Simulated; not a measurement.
# SbSeBr3: what a guessed cell relaxes into

The task: take a trial cell of SbSeBr3 to zero force and stress.

Program: an electronic-structure code. Level of theory: DFT PBE, scalar-relativistic, plane waves, PAW. These are calculated values, not measurements.

2 further runs of the same task are left out: 1 that didn't finish, 1 set aside as unsound or not needed.

**1. The system as given**

It takes space group Pm-3m (No. 221, cubic). The conventional cell has a = 5.559 Å, b = 5.559 Å, c = 5.559 Å, α = 90.00°, β = 90.00°, γ = 90.00°. Sb (site symmetry m-3m) has 6 Br at 2.78 Å as nearest neighbours. Se (site symmetry m-3m) has 12 Br at 3.93 Å as nearest neighbours. Br (site symmetry 4/mmm) has 2 Sb at 2.78 Å as nearest neighbours.

As a file:

```xyz
5
Lattice="5.5591 0.0000 0.0000 0.0000 5.5591 0.0000 0.0000 0.0000 5.5591" Properties=species:S:1:pos:R:3 pbc="T T T"
Sb    2.7796    2.7796    2.7796
Se    0.0000    0.0000    0.0000
Br    0.0000    2.7796    2.7796
Br    2.7796    0.0000    2.7796
Br    2.7796    2.7796    0.0000
```

A structure generator made this guess: random cell by space group and Wyckoff sites (Pm-3m, No. 221). Its size is a rough estimate.

**2. The guess as it stands, on a coarse mesh**

The input, input.yaml:

```yaml
crystal:
  lattice:
    - [5.55913484, 0.0, 0.0]
    - [0.0, 5.55913484, 0.0]
    - [0.0, 0.0, 5.55913484]
  atoms:
    - { symbol: Sb, position: [0.5, 0.5, 0.5] }
    - { symbol: Se, position: [0.0, 0.0, 0.0] }
    - { symbol: Br, position: [0.0, 0.5, 0.5] }
    - { symbol: Br, position: [0.5, 0.0, 0.5] }
    - { symbol: Br, position: [0.5, 0.5, 0.0] }
basis:
  ecutwfc: 420
kpoints:
  mp_grid: { grid: [4, 4, 4] }
hamiltonian:
  xc: pbe
scf:
  occupations: { method: gaussian, width: 0.1 }
  lower_state_search: "off"
output:
  forces: true
  stress: true
  eigenvalues: true
```

The run is started by

```
$ dft run input.yaml --threads 1 --pin off --max-ram 2560MiB --backend cpu --events-out ev --progress --plain --runs-dir out
```

What it wrote:

```text
[... 36 lines left out ...]
SCF 1 converged in 8 iterations: F = -20302.063904 eV  dr2 = 3.94e-8
SCF converged after 8 iterations
Free energy (F): -20302.063904 eV
Harris-Foulkes:  -20302.063904 eV  (|F-HF|=2.78e-8)
Internal energy: -20301.994107 eV  (E = F + TS)
E sigma→0 (E₀):  -20302.029006 eV
Entropy (-TS):   -0.069798 eV (-13.960 meV/atom)
Fermi energy:    3.446130 eV
--- Per-component energies (eV) ---
  E_band       = -768.390259
  E_kinetic    = 718.149430
  E_local      = -5597.923735  (includes V_loc(G=0)·N_el)
  E_nonlocal   = -23.117330
  E_hartree    = 2469.842313
  E_xc         = -1030.009704
  E_vxc        = -496.827743  (∫ρ·V_xc dr)
  E_paw        = -13225.634274  (= ΣΔE_a)
  E_vpaw       = -308.349575  (= ΣTr[D̂ρ^β])
  E_aug_tail   = -0.000586  (compensation charges beyond the density's cutoff)
  E_ewald      = -3613.300221
  E_smearing   = -0.069798  (= −TS)
  E_closure    = 0.000000  (closes the sum)
  Σ components = -20302.063904   (vs F -20302.063904, Δ=0.00e0)
--- Forces (eV/Å), atoms counted from 1 ---
  atom   1  Sb     0.00000000     0.00000000     0.00000000
  atom   2  Se    -0.00000000     0.00000000     0.00000000
  atom   3  Br     0.00000000     0.00000000     0.00000000
  atom   4  Br     0.00000000     0.00000000    -0.00000000
  atom   5  Br    -0.00000000     0.00000000    -0.00000000
  max |Σ_I F_I| component: 1.31e-28 eV/Å
--- Stress (GPa, compression-positive) ---
        0.481088      -0.000000       0.000000
        0.000000       0.481088       0.000000
        0.000000       0.000000       0.481088
  P = ⅓ Tr σ = 0.4811 GPa (4.811 kbar)
--- Band table (eV; the first three rows and the last of 10) ---
  k-point 0: bands = ["-43.3837", "-43.3837", "-43.3837", "-43.3837", "-43.3837", "-26.4981", "-26.4981", "-26.4827", "-26.4827", "-26.4827", "-11.9365", "-10.9602", "-10.9602", "-7.5760", "-4.4740", "-2.0874", "-2.0874", "-2.0874", "1.2883", "1.2883", "1.2883", "1.5076", "1.5076", "1.5076", "3.5980", "3.5980", "3.5980", "8.6124", "8.6124", "8.6124", "8.7950", "9.0834"]
  k-point 1: bands = ["-43.3837", "-43.3837", "-43.3837", "-43.3837", "-43.3837", "-26.4981", "-26.4976", "-26.4827", "-26.4827", "-26.4827", "-11.8288", "-11.0732", "-10.9589", "-7.5834", "-5.0817", "-2.0272", "-2.0272", "-0.7894", "1.1990", "1.1990", "1.4258", "1.4444", "1.4738", "1.4738", "3.2512", "3.4981", "3.4981", "6.5938", "8.3156", "8.3156", "9.2418", "9.5466"]
  k-point 2: bands = ["-43.3837", "-43.3837", "-43.3837", "-43.3837", "-43.3837", "-26.4981", "-26.4971", "-26.4828", "-26.4828", "-26.4827", "-11.6659", "-11.2426", "-10.9575", "-7.5890", "-5.4699", "-1.9624", "-1.9624", "0.6219", "1.0538", "1.0538", "1.3836", "1.5007", "1.5007", "1.7026", "3.0016", "3.3987", "3.3987", "4.4826", "8.1940", "8.1940", "9.4478", "10.5473"]
  k-point 9: bands = ["-43.3837", "-43.3837", "-43.3837", "-43.3837", "-43.3837", "-26.4965", "-26.4965", "-26.4828", "-26.4828", "-26.4828", "-11.2296", "-11.2296", "-11.2296", "-7.5809", "-7.1514", "0.1262", "0.1262", "0.1262", "0.5990", "0.5990", "2.1188", "2.1188", "2.1188", "3.3674", "3.3674", "3.3674", "3.6417", "3.6417", "3.6417", "3.7574", "10.2994", "10.8377"]
```

Wall time 3.5 s (1 thread of Arm Neoverse V2, shared host); peak memory 0.4 GiB.

From the probe: pressure 0.5 GPa, largest force 0.00 eV/Å, gap on this mesh none (metal). A cheap, loose relaxation comes first.

**3. Coarse relaxation**

Edit input.yaml of step 2 so:

```diff
@@ -24 +24,6 @@
   eigenvalues: true
+relax:
+  adjacent_minimum: "off"
+  f_tol: 0.04
+  max_steps: 70
+  cell: { stress_tol: 0.4 }
```

The run is started by

```
$ dft run input.yaml --threads 1 --pin off --max-ram 2560MiB --backend cpu --events-out ev --progress --plain --runs-dir out
```

What it wrote:

```text
Warning: RAYON_NUM_THREADS=1 ignored (pool sized by the plan → 1); use --threads N
Engine: dft, aarch64-unknown-linux-gnu
Pseudopotentials: kind: paw
Pseudopotential: Sb, paw, valence charge 15, recommended cutoff 420 eV (normal), Sb.paw
Pseudopotential: Se, paw, valence charge 16, recommended cutoff 420 eV (normal), Se.paw
Pseudopotential: Br, paw, valence charge 7, recommended cutoff 420 eV (normal), Br.paw
Functional definition: PBE
  parameter kappa = 0.804
  parameter beta = 0.06672455060314922
  exchange = pbe_x(kappa = kappa, mu = beta*pi^2/3)
  correlation = pbe_c(beta = beta)
Crystal: 5 atoms, lattice volume = 171.799 Å³
Basis set: ecut = 420 eV, 3407 PW (Γ), exchange–correlation on 80×80×80 points (8 copies of the dense FFT grid, shifted against one another)
Bands: 32, of which v1, the nominal top of the filled ones, is band 26 counted from 1 (25 counted from 0)
Symmetry: 48 space group operations
Space group: Pm-3m (ITA 221), of the structure as read, at distance tolerance 5.6e-5 Å
k-points: 10 of 64
Non-local potential: Sb, projectors of the file, l = 0: 2, l = 1: 2, l = 2: 2, l = 3: 2
Non-local potential: Se, projectors of the file, l = 0: 2, l = 1: 2, l = 2: 3, l = 3: 1
Non-local potential: Br, projectors of the file, l = 0: 2, l = 1: 2, l = 2: 2
PAW form: soft (Blöchl's): semilocal exchange-correlation on the pseudo side does not see the compensation charge
PAW one-centre angular grid: Sb, 590 points (default); XC on 64 Gauss nodes
PAW one-centre angular grid: Se, 590 points (default); XC on 64 Gauss nodes
PAW one-centre angular grid: Br, 110 points (default); XC on 64 Gauss nodes
Initial density: superposition of atomic densities (neutral atoms: chi_scale 0, normalization atom), corrected by the library's trained network
Initial wavefunctions: pseudopotential atomic-orbital guess
Functional: x = pbe(κ = 0.804, μ = 0.2195149727645171), c = pbe(β = 0.06672455060314922)
SCF iter   1: F=—  HF=-20302.066065 eV  |F-HF|=—  |Δ(HF+E_count)|=         —  Δρ=1.79e-3  dr2=1.32e-2  ethr=1.77e-3  ⟨swp⟩=8.0  Hψ=1555  notcnv=0  defer=1
preconditioner: auto → LDOS  [metal: Δε(μ)=0.068 eV  Ē_g=9.333 eV  σ=0.100 eV  W_gap=0.36  n_scr=26 (ndim 8)  ℏωp=16.0 eV  f_vac=0.045  D(μ)=14.17/eV (n_scr^D=170)  β→1.0]
SCF iter   2: F=—  HF=-20302.064416 eV  |F-HF|=—  |Δ(HF+E_count)|=   1.65e-3  Δρ=7.50e-4  dr2=2.51e-3  ethr=2.53e-5  ⟨swp⟩=2.7  Hψ=672  notcnv=0  defer=1
SCF iter   3: F=—  HF=-20302.064144 eV  |F-HF|=—  |Δ(HF+E_count)|=   2.72e-4  Δρ=5.11e-4  dr2=1.18e-3  ethr=4.82e-6  ⟨swp⟩=2.0  Hψ=523  notcnv=0  defer=1
SCF iter   4: F=—  HF=-20302.064148 eV  |F-HF|=—  |Δ(HF+E_count)|=   3.68e-6  Δρ=3.77e-4  dr2=7.89e-4  ethr=2.26e-6  ⟨swp⟩=2.0  Hψ=412  notcnv=0  defer=1
SCF iter   5: F=—  HF=-20302.063987 eV  |F-HF|=—  |Δ(HF+E_count)|=   1.60e-4  Δρ=1.23e-4  dr2=8.26e-5  ethr=1.52e-6  ⟨swp⟩=2.0  Hψ=552  notcnv=0  defer=1
SCF iter   6: F=—  HF=-20302.063907 eV  |F-HF|=—  |Δ(HF+E_count)|=   8.07e-5  Δρ=5.70e-5  dr2=1.90e-5  ethr=1.59e-7  ⟨swp⟩=2.0  Hψ=362  notcnv=0  defer=1
SCF iter   7: F=—  HF=-20302.063904 eV  |F-HF|=—  |Δ(HF+E_count)|=   2.61e-6  Δρ=1.55e-5  dr2=4.75e-7  ethr=3.65e-8  ⟨swp⟩=2.0  Hψ=532  notcnv=0  defer=1
SCF iter   8: F=-20302.063904 eV  HF=-20302.063904 eV  |F-HF|=2.78e-8  |Δ(HF+E_count)|=   3.93e-7  Δρ=4.57e-6  dr2=3.94e-8  ethr=1.92e-10  ⟨swp⟩=10.4  Hψ=1566  notcnv=0
SCF 1 converged in 8 iterations: F = -20302.063904 eV  dr2 = 3.94e-8
relax step   1: F+E_penalty+E_count = -20302.06390433 eV  Δ(F+E_penalty+E_count) = +0.000e0 eV  max|allowed force component| = 1.052e-28 eV/Å  Δτ_max = 0.0000 Å  P = +0.481 GPa  Ω = 171.799 Å³  (8 SCF iters, dr2 threshold 1.00e-7 eV, accepted)
Crystal: 5 atoms, lattice volume = 173.897 Å³
Initial density: handed on by an earlier stage of this run
Initial wavefunctions: those handed on with the density
iter 1 solved again at ethr=1.37e-6 eV; its pass at ethr=3.10e-3 eV (dr2=7.12e-4 eV) is discarded
SCF iter   1: F=—  HF=-20302.067868 eV  |F-HF|=—  |Δ(HF+E_count)|=         —  Δρ=3.21e-4  dr2=4.83e-4  ethr=1.37e-6  ⟨swp⟩=3.1  Hψ=1691  notcnv=0
preconditioner: auto → LDOS  [metal: Δε(μ)=0.061 eV  Ē_g=9.258 eV  σ=0.100 eV  W_gap=0.33  n_scr=26 (ndim 8)  ℏωp=15.9 eV  f_vac=0.046  D(μ)=14.33/eV (n_scr^D=170)  β→1.0]
SCF iter   2: F=—  HF=-20302.067678 eV  |F-HF|=—  |Δ(HF+E_count)|=   1.91e-4  Δρ=1.94e-4  dr2=2.12e-4  ethr=9.28e-7  ⟨swp⟩=2.0  Hψ=485  notcnv=0
SCF iter   3: F=—  HF=-20302.067668 eV  |F-HF|=—  |Δ(HF+E_count)|=   1.01e-5  Δρ=1.30e-4  dr2=1.02e-4  ethr=4.08e-7  ⟨swp⟩=1.0  Hψ=320  notcnv=0
SCF iter   4: F=—  HF=-20302.067657 eV  |F-HF|=—  |Δ(HF+E_count)|=   1.07e-5  Δρ=9.88e-5  dr2=4.50e-5  ethr=1.95e-7  ⟨swp⟩=2.0  Hψ=406  notcnv=0
SCF iter   5: F=—  HF=-20302.067648 eV  |F-HF|=—  |Δ(HF+E_count)|=   8.98e-6  Δρ=1.86e-5  dr2=9.07e-7  ethr=8.66e-8  ⟨swp⟩=2.0  Hψ=508  notcnv=0
SCF iter   6: F=-20302.067648 eV  HF=-20302.067649 eV  |F-HF|=1.01e-7  |Δ(HF+E_count)|=   5.32e-7  Δρ=3.56e-6  dr2=4.91e-8  ethr=9.62e-10  ⟨swp⟩=7.2  Hψ=1381  notcnv=0
SCF 2 converged in 6 iterations: F = -20302.067648 eV  dr2 = 4.91e-8
relax step   2: F+E_penalty+E_count = -20302.06764847 eV  Δ(F+E_penalty+E_count) = -3.744e-3 eV  max|allowed force component| = 7.552e-29 eV/Å  Δτ_max = 0.0000 Å  P = +0.123 GPa  Ω = 173.897 Å³  energy of the carried Pulay correction = -1.809e-4 eV  (6 SCF iters, dr2 threshold 5.00e-7 eV, accepted)
Initial wavefunctions: pseudopotential atomic-orbital guess (no wavefunctions were taken with the density)
iter 1 solved again at ethr=5.15e-7 eV; its pass at ethr=3.10e-3 eV (dr2=2.68e-4 eV) is discarded
SCF iter   1: F=—  HF=-20302.066077 eV  |F-HF|=—  |Δ(HF+E_count)|=         —  Δρ=1.40e-4  dr2=8.15e-7  ethr=5.15e-7  ⟨swp⟩=3.4  Hψ=2426  notcnv=0
preconditioner: auto → LDOS  [metal: Δε(μ)=0.061 eV  Ē_g=9.254 eV  σ=0.100 eV  W_gap=0.32  n_scr=26 (ndim 8)  ℏωp=15.9 eV  f_vac=0.046  D(μ)=14.30/eV (n_scr^D=170)  β→1.0]
SCF iter   2: F=—  HF=-20302.067831 eV  |F-HF|=—  |Δ(HF+E_count)|=   1.75e-3  Δρ=4.67e-6  dr2=4.54e-8  ethr=1.57e-9  ⟨swp⟩=3.0  Hψ=646  notcnv=0
SCF iter   3: F=—  HF=-20302.067831 eV  |F-HF|=—  |Δ(HF+E_count)|=   1.22e-7  Δρ=2.53e-6  dr2=1.68e-8  ethr=6.15e-12  ⟨swp⟩=10.1  Hψ=1810  notcnv=0
SCF iter   4: F=—  HF=-20302.067831 eV  |F-HF|=—  |Δ(HF+E_count)|=   1.35e-7  Δρ=1.11e-6  dr2=4.47e-9  ethr=3.24e-11  ⟨swp⟩=2.0  Hψ=568  notcnv=0
SCF iter   5: F=-20302.067831 eV  HF=-20302.067831 eV  |F-HF|=2.44e-9  |Δ(HF+E_count)|=   1.05e-8  Δρ=7.21e-7  dr2=2.79e-9  ethr=6.15e-12  ⟨swp⟩=4.1  Hψ=1052  notcnv=0
SCF 3 converged in 5 iterations: F = -20302.067831 eV  dr2 = 2.79e-9
relax step   3: F+E_penalty+E_count = -20302.06783138 eV  Δ(F+E_penalty+E_count) = -1.829e-4 eV  max|allowed force component| = 3.034e-29 eV/Å  Δτ_max = 0.0000 Å  P = +0.122 GPa  Ω = 173.897 Å³  stress off target by 1.22e-1 GPa  SCF on the basis re-selected at this cell (its energy is not comparable with the rows above)  (5 SCF iters)
basis re-selected at this cell: Δ(F+E_penalty+E_count) = -1.829e-4 eV, ΔP = -0.001 GPa vs the last step (what re-selecting the basis moved, of the pressure what is left beyond the Pulay correction that the steps carried, after the strain that the cell walked since its last selection, with what the two solves' SCF thresholds leave and, on support functions, any second-order correction that the steps lacked; it is no measure of the basis error at this ecutwfc). This SCF's stress stands 1.22e-1 GPa from its target on what of the cell is left free (relax.cell.stress_tol is 4.00e-1 GPa) and its largest allowed force component is 3.03e-29 eV/Å (relax.f_tol is 4.00e-2 eV/Å): within both
SCF converged after 5 iterations
Free energy (F): -20302.067831 eV
Harris-Foulkes:  -20302.067831 eV  (|F-HF|=2.44e-9)
Internal energy: -20301.996326 eV  (E = F + TS)
E sigma→0 (E₀):  -20302.032078 eV
Entropy (-TS):   -0.071506 eV (-14.301 meV/atom)
Fermi energy:    3.319222 eV
--- Per-component energies (eV) ---
  E_band       = -774.098853
  E_kinetic    = 717.600439
  E_local      = -5620.916907  (includes V_loc(G=0)·N_el)
  E_nonlocal   = -23.249245
  E_hartree    = 2478.614253
  E_xc         = -1029.734674
  E_vxc        = -496.455332  (∫ρ·V_xc dr)
  E_paw        = -13225.598723  (= ΣΔE_a)
  E_vpaw       = -308.307320  (= ΣTr[D̂ρ^β])
  E_aug_tail   = -0.000639  (compensation charges beyond the density's cutoff)
  E_ewald      = -3598.710829
  E_smearing   = -0.071506  (= −TS)
  E_closure    = -0.000000  (closes the sum)
  Σ components = -20302.067831   (vs F -20302.067831, Δ=0.00e0)
--- Forces (eV/Å), atoms counted from 1 ---
  atom   1  Sb    -0.00000000    -0.00000000     0.00000000
  atom   2  Se    -0.00000000     0.00000000    -0.00000000
  atom   3  Br     0.00000000    -0.00000000    -0.00000000
  atom   4  Br    -0.00000000    -0.00000000    -0.00000000
  atom   5  Br    -0.00000000     0.00000000     0.00000000
  max |Σ_I F_I| component: 5.86e-29 eV/Å
--- Stress (GPa, compression-positive) ---
        0.121614       0.000000      -0.000000
        0.000000       0.121614      -0.000000
       -0.000000      -0.000000       0.121614
  P = ⅓ Tr σ = 0.1216 GPa (1.216 kbar)
--- Band table (eV; the first three rows and the last of 10) ---
  k-point 0: bands = ["-43.5093", "-43.5093", "-43.5093", "-43.5093", "-43.5093", "-26.6318", "-26.6318", "-26.6178", "-26.6178", "-26.6178", "-12.0004", "-11.0567", "-11.0567", "-7.6971", "-4.6284", "-2.1446", "-2.1446", "-2.1446", "1.1932", "1.1932", "1.1932", "1.4084", "1.4084", "1.4084", "3.4667", "3.4667", "3.4667", "8.3937", "8.3937", "8.3937", "8.6588", "8.9868"]
  k-point 1: bands = ["-43.5093", "-43.5093", "-43.5093", "-43.5093", "-43.5093", "-26.6318", "-26.6313", "-26.6179", "-26.6179", "-26.6178", "-11.8956", "-11.1651", "-11.0554", "-7.7041", "-5.2102", "-2.0857", "-2.0857", "-0.8776", "1.1071", "1.1071", "1.3220", "1.3474", "1.3751", "1.3751", "3.1303", "3.3701", "3.3701", "6.4080", "8.1154", "8.1154", "9.1433", "9.4005"]
  k-point 2: bands = ["-43.5093", "-43.5093", "-43.5093", "-43.5093", "-43.5093", "-26.6318", "-26.6309", "-26.6179", "-26.6179", "-26.6178", "-11.7375", "-11.3279", "-11.0541", "-7.7094", "-5.5892", "-2.0224", "-2.0224", "0.5325", "0.9663", "0.9663", "1.2886", "1.4009", "1.4009", "1.5687", "2.8864", "3.2737", "3.2737", "4.3289", "7.9921", "7.9921", "9.3464", "10.3988"]
  k-point 9: bands = ["-43.5093", "-43.5093", "-43.5093", "-43.5093", "-43.5093", "-26.6304", "-26.6304", "-26.6180", "-26.6180", "-26.6180", "-11.3157", "-11.3157", "-11.3157", "-7.7017", "-7.2198", "0.0570", "0.0570", "0.0570", "0.5005", "0.5005", "2.0053", "2.0053", "2.0053", "3.2321", "3.2321", "3.2321", "3.5096", "3.5096", "3.5096", "3.5640", "10.1791", "10.7182"]
--- Relaxed structure (2 steps of the walk, 2 accepted, 1 SCFs on fresh bases) ---
  F+E_penalty+E_count = -20302.06783138 eV   max|allowed force component| = 3.034e-29 eV/Å   (the final SCF, on the basis selected at the relaxed cell)
  cell:  # Å, volume = 173.8973 Å³
    - [5.581671910575918, -4.012354050806741e-35, -1.925929944387236e-34]
    - [-4.012354050806741e-35, 5.581671910575918, 0.0]
    - [-1.925929944387236e-34, -3.209883240645393e-35, 5.581671910575918]
  atoms:
    - { symbol: Sb, position: [0.49999999999999994, 0.49999999999999994, 0.49999999999999994] }
    - { symbol: Se, position: [-1.3063832846263902e-35, 5.947742958494113e-36, -8.3002252890627e-37] }
    - { symbol: Br, position: [4.619255813043589e-36, 0.49999999999999994, 0.49999999999999994] }
    - { symbol: Br, position: [0.49999999999999994, -1.777330849940599e-36, 0.49999999999999994] }
    - { symbol: Br, position: [0.49999999999999994, 0.49999999999999994, 1.623957121773151e-37] }
```

Run time: 11 s. Hardware: 1 thread of Arm Neoverse V2, shared host; peak memory 0.42 GiB.

The steps of the relaxation:

| step | energy from step 1 (eV/cell) | largest force component (eV/Å) | pressure (GPa) | volume (Å³) |
| --- | --- | --- | --- | --- |
| 1 | 0.0000 | 0.0000 | 0.48 | 171.80 |
| 2 | -0.0037 | 0.0000 | 0.12 | 173.90 |
| 3 | -0.0039 | 0.0000 | 0.12 | 173.90 |

Step 1 is the start. Step 3 repeats the geometry before it on a plane-wave basis chosen anew for that cell, so its energy need not be comparable with the rows above.

|  | before | after | change |
| --- | --- | --- | --- |
| a (Å) | 5.559 | 5.582 | +0.4 % |
| b (Å) | 5.559 | 5.582 | +0.4 % |
| c (Å) | 5.559 | 5.582 | +0.4 % |
| volume (Å³/atom) | 34.36 | 34.78 | +1.2 % |
| shortest distance (Å) | 2.780 | 2.791 | +0.4 % |
| space group (0.01 Å) | Pm-3m | Pm-3m | same |

The run keeps the 48 symmetry operations of the start, so it could not have lowered the symmetry.

[end of part 1 of 2]
